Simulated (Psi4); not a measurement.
# GaF (SMILES [F][Ga]) at MP2/def2-SV(P) (density fitting, density fitting for correlation, sweep point 1)

Aim: the vertical ionisation energy of GaF at MP2/def2-SV(P) (density fitting, density fitting for correlation, sweep point 1), from 2 runs. 

The calculation is run with Psi4 1.11.

### Step 1. Starting point

GaF has 2 atoms, charge 0, and is taken as a singlet. SMILES: `[F][Ga]`. Geometry: a GFN2-xTB relaxation, a rough one for these elements and not checked as a minimum.

Bond lengths: F1–Ga2 1.799 Å.

### Step 2. The energy at MP2/def2-SV(P) (density fitting, density fitting for correlation, sweep point 1)

job.dat reads:

```
memory 1.6 GB

molecule geom {
  F      0.000000     0.000000     0.000000
  Ga     0.000000     0.000000     1.799150
  symmetry c1
}

set {
  basis def2-SV(P)
  puream true
  scf_type df
  num_frozen_docc 10
}

energy("mp2")
print_variables()
```

The run is started by

```console
psi4 -i job.dat -o job.out -n 1
```

job.out:

```text
[...]
  Running in c1 symmetry.
[...]
  Nuclear repulsion =   82.061218784942895
[...]
  Multiplicity = 1
[...]
  Nalpha       = 20
  Nbeta        = 20
[...]
    Number of basis functions: 46
[...]
   @DF-RHF iter   1: -2021.30701150015761   -3.87721e+00   4.58082e-02 ADIIS/DIIS
[...]
   @DF-RHF iter  11: -2022.41097304875530   -2.27374e-12   2.76126e-09 DIIS
[...]
    Orbital Energies [Eh]
    ---------------------
    Doubly Occupied:
       1A   -378.795387     2A    -48.165059     3A    -42.504030
       4A    -42.504030     5A    -42.502237     6A    -26.204452
       7A     -6.407827     8A     -4.500473     9A     -4.500473
      10A     -4.495404    11A     -1.462061    12A     -1.211373
      13A     -1.211373    14A     -1.206845    15A     -1.206845
      16A     -1.201969    17A     -0.624186    18A     -0.569579
      19A     -0.569579    20A     -0.366240
[...]
  @DF-RHF Final Energy: -2022.41097304875530
   => Energetics <=
    Nuclear Repulsion Energy =             82.0612187849428949
    One-Electron Energy =               -2988.5255373417057854
    Two-Electron Energy =                 884.0533455080076237
    Total Energy =                      -2022.4109730487552952
[...]
 Multipole Moments:
 ------------------------------------------------------------------------------------
     Multipole            Electronic (a.u.)      Nuclear  (a.u.)        Total (a.u.)
 ------------------------------------------------------------------------------------
 L = 1.  Multiply by 2.5417464519 to convert [e a0] to [Debye]
 Dipole X            :          0.0000000            0.0000000            0.0000000
 Dipole Y            :         -0.0000000            0.0000000           -0.0000000
 Dipole Z            :          2.0964088           -1.2134090            0.8829999
 Magnitude           :                                                    0.8829999
[...]
```

It took 2 s on 1 thread of Intel Xeon Platinum 8259CL at 2.50GHz (Skylake/Cascade Lake), shared host; peak memory 0.2 GiB.

### Step 3. The doublet cation

fga.in reads:

```
memory 1600 MB

molecule {
  1 2
  F      0.000000     0.000000     0.000000
  Ga     0.000000     0.000000     1.799150
  symmetry c1
}

set {
  basis def2-SV(P)
  reference uhf
  puream true
  scf_type df
  num_frozen_docc 10
  maxiter 150
}

energy_value, wavefunction = energy('mp2', return_wfn=True)
```

The run is started by

```console
psi4 -i fga.in -o fga.out -n 1
```

fga.out:

```text
[...]
  Running in c1 symmetry.
[...]
  Nuclear repulsion =   82.061218784942895
[...]
  Multiplicity = 2
[...]
  Nalpha       = 20
  Nbeta        = 19
[...]
    Number of basis functions: 46
[...]
   @DF-UHF iter   1: -2021.07536450889393   -3.64556e+00   4.48014e-02 DIIS/ADIIS
[...]
   @DF-UHF iter  14: -2022.06564137989017   -6.82121e-13   4.73947e-09 DIIS
[...]
   @S^2 Observed:                7.644081858E-01
[...]
    Orbital Energies [Eh]
    ---------------------
    Alpha Occupied:
       1A   -379.160642     2A    -48.526447     3A    -42.865424
       4A    -42.865424     5A    -42.863428     6A    -26.505758
       7A     -6.772712     8A     -4.864547     9A     -4.864547
      10A     -4.858668    11A     -1.757803    12A     -1.575213
      13A     -1.575213    14A     -1.568998    15A     -1.568998
      16A     -1.560183    17A     -0.924654    18A     -0.850531
      19A     -0.850531    20A     -0.724646
    Alpha Virtual:
      21A     -0.222841    22A     -0.222841    23A     -0.111683
      24A     -0.016803    25A      0.147469    26A      0.147469
[...]
  @DF-UHF Final Energy: -2022.06564137989017
   => Energetics <=
    Nuclear Repulsion Energy =             82.0612187849428949
    One-Electron Energy =               -2974.9861141511787537
    Two-Electron Energy =                 870.8592539863456068
    Total Energy =                      -2022.0656413798901667
  UHF NO Occupations:
  HONO-2 :   18  A 1.9998519
  HONO-1 :   19  A 1.9932355
[...]
 Multipole Moments:
 ------------------------------------------------------------------------------------
     Multipole            Electronic (a.u.)      Nuclear  (a.u.)        Total (a.u.)
 ------------------------------------------------------------------------------------
 L = 1.  Multiply by 2.5417464519 to convert [e a0] to [Debye]
 Dipole X            :         -0.0000000            0.0000000           -0.0000000
 Dipole Y            :          0.0000000            0.0000000            0.0000000
 Dipole Z            :          3.1198103           -1.2134090            1.9064013
 Magnitude           :                                                    1.9064013
[...]
```

Run time: 2.1 s. Hardware: 1 thread of Intel Xeon Platinum 8259CL at 2.50GHz (Skylake/Cascade Lake), shared host; peak memory 0.21 GiB.

### Step 4. Summary of results

At MP2/def2-SV(P) (density fitting, density fitting for correlation, sweep point 1), 10 core orbitals frozen:

| quantity | value |
| --- | --- |
| singlet GaF: total energy | -2022.79045 Eh |
| singlet GaF: HOMO energy (Hartree–Fock orbitals) | -9.97 eV |
| singlet GaF: LUMO energy (Hartree–Fock orbitals) | 1.24 eV |
| singlet GaF: HOMO–LUMO gap (Hartree–Fock orbitals) | 11.21 eV |
| singlet GaF: correlation energy (10 core orbitals frozen) | -379.5 mEh |
| doublet cation: total energy | -2022.42327 Eh |
| doublet cation: HOMO energy (Hartree–Fock orbitals) (highest over α and β) | -19.72 eV |
| doublet cation: LUMO energy (Hartree–Fock orbitals) (lowest over α and β) | -8.88 eV |
| doublet cation: correlation energy (10 core orbitals frozen) | -357.6 mEh |
| doublet cation: ⟨S²⟩ of the reference determinant | 0.764 |
| vertical ionisation energy (to the doublet cation) | 9.992 eV |

**Reading.** The vertical ionisation energy comes to 9.99 eV (964 kJ/mol).
